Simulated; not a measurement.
# CaB12: one candidate of a structure search, part 2 of 2

The task: take a trial cell of CaB12 to zero force and stress.

DFT PBE, scalar-relativistic, plane waves, PAW.

### 4 Relaxation on the finer mesh

The end of the coarse run is made exact in the group found at a tolerance of 0.06 Å and reduced to its primitive cell.

input.yaml

```yaml
crystal:
  lattice:
    - [0.0, 3.7575744189, 3.7575744189]
    - [3.7575744189, 0.0, 3.7575744189]
    - [3.7575744189, 3.7575744189, 0.0]
  atoms:
    - { symbol: Ca, position: [0.0, 0.0, 0.0] }
    - { symbol: B, position: [0.8361965354, 0.5, 0.5] }
    - { symbol: B, position: [0.8361965354, 0.5, 0.1638034646] }
    - { symbol: B, position: [0.5, 0.8361965354, 0.1638034646] }
    - { symbol: B, position: [0.5, 0.8361965354, 0.5] }
    - { symbol: B, position: [0.1638034646, 0.5, 0.5] }
    - { symbol: B, position: [0.5, 0.1638034646, 0.5] }
    - { symbol: B, position: [0.5, 0.1638034646, 0.8361965354] }
    - { symbol: B, position: [0.1638034646, 0.5, 0.8361965354] }
    - { symbol: B, position: [0.1638034646, 0.8361965354, 0.5] }
    - { symbol: B, position: [0.5, 0.5, 0.8361965354] }
    - { symbol: B, position: [0.5, 0.5, 0.1638034646] }
    - { symbol: B, position: [0.8361965354, 0.1638034646, 0.5] }
basis:
  ecutwfc: 420
kpoints:
  mp_grid: { grid: [10, 10, 10] }
hamiltonian:
  xc: pbe
scf:
  occupations: { method: gaussian, width: 0.1 }
output:
  forces: true
  stress: true
  eigenvalues: true
relax:
  adjacent_minimum: "off"
  f_tol: 0.01
  max_steps: 80
  cell: { stress_tol: 0.05 }
```

Run with:

```sh
$ dft run input.yaml --threads 1 --pin off --max-ram 2048MiB --backend cpu --events-out ev --progress --plain --runs-dir out
```

Log (excerpt; [...] marks lines left out):

```text
Warning: RAYON_NUM_THREADS=1 ignored (pool sized by the plan → 1); use --threads N
[...]
Pseudopotentials: kind: paw
Pseudopotential: Ca, paw, valence charge 10, recommended cutoff 420 eV (normal), Ca.paw
Pseudopotential: B, paw, valence charge 3, recommended cutoff 420 eV (normal), B.paw
Functional definition: PBE
[...]
Crystal: 13 atoms, lattice volume = 106.109 Å³
Basis set: ecut = 420 eV, 2085 PW (Γ), exchange–correlation on 72×72×72 points (8 copies of the dense FFT grid, shifted against one another)
Bands: 36, of which v1, the nominal top of the filled ones, is band 23 counted from 1 (22 counted from 0)
Symmetry: 48 space group operations
Space group: Fm-3m (ITA 225), of the structure as read, at distance tolerance 4.7e-5 Å
k-points: 47 of 1000
[...]
SCF iter   1: F=—  HF=-3689.459358 eV  |F-HF|=—  |Δ(HF+E_count)|=         —  Δρ=3.96e-3  dr2=2.50e-2  ethr=1.77e-3  ⟨swp⟩=7.3  Hψ=9008  notcnv=0  defer=54
[...]
  cell:  # Å, volume = 106.1091 Å³
    - [0.0, 3.7575744189, 3.7575744189]
    - [3.7575744189, 0.0, 3.7575744189]
    - [3.7575744189, 3.7575744189, 0.0]
  atoms:
    - { symbol: Ca, position: [0.0, 0.0, 0.0] }
    - { symbol: B, position: [0.8361965354, 0.5, 0.5] }
    - { symbol: B, position: [0.8361965354, 0.5, 0.16380346459999995] }
    - { symbol: B, position: [0.5, 0.8361965354, 0.16380346459999995] }
    - { symbol: B, position: [0.5, 0.8361965354, 0.5] }
    - { symbol: B, position: [0.16380346459999995, 0.5, 0.5] }
    - { symbol: B, position: [0.5, 0.16380346459999995, 0.5] }
    - { symbol: B, position: [0.5, 0.16380346459999995, 0.8361965354] }
    - { symbol: B, position: [0.16380346459999995, 0.5, 0.8361965354] }
    - { symbol: B, position: [0.16380346459999995, 0.8361965354, 0.5] }
    - { symbol: B, position: [0.5, 0.5, 0.8361965354] }
    - { symbol: B, position: [0.5, 0.5, 0.16380346459999995] }
    - { symbol: B, position: [0.8361965354, 0.16380346459999995, 0.5] }
```

Wall time 26 s (1 thread of Arm Neoverse V2, shared host); peak memory 0.43 GiB.

The steps of the relaxation:

| step | energy from step 1 (eV/cell) | largest force component (eV/Å) | pressure (GPa) | volume (Å³) |
| --- | --- | --- | --- | --- |
| 1 | 0.0000 | 0.0068 | 0.04 | 106.11 |
| 2 | 0.0000 | 0.0068 | 0.04 | 106.11 |

Step 1 is the start. Step 2 repeats the geometry before it on a plane-wave basis chosen anew for that cell, so its energy need not be comparable with the rows above.

|  | before | after | change |
| --- | --- | --- | --- |
| a (Å) | 5.314 | 5.314 | 0.0 % |
| b (Å) | 5.314 | 5.314 | 0.0 % |
| c (Å) | 5.314 | 5.314 | 0.0 % |
| volume (Å³/atom) | 8.16 | 8.16 | 0.0 % |
| shortest distance (Å) | 1.741 | 1.741 | 0.0 % |
| space group (0.01 Å) | Fm-3m | Fm-3m | same |

Forces and stress were held to the start's 48 operations: a distortion of lower symmetry was not tested.

### 5 What came out

This closing draws on all 2 parts. Changes of volume or cell count from the first structure of part 1.

```
                              quantity                                                                      value
symmetry at the end (tolerance 0.05 Å)                                                space group Fm-3m (No. 225)
                     conventional cell  a = 7.515 Å, b = 7.515 Å, c = 7.515 Å, α = 90.00°, β = 90.00°, γ = 90.00°
                                volume                                                               8.16 Å³/atom
              energy over the elements                                                              -0.12 eV/atom
                       gap on the mesh                                                               none (metal)
```

The space group Fm-3m (No. 225) is kept, and the volume per atom shrinks by 2.0 % from the first guess. It lies below the elements, which doesn't yet make it stable: competing phases were not computed in this session. No finished test with a distortion of lower symmetry is shown, so the end may be a saddle point.
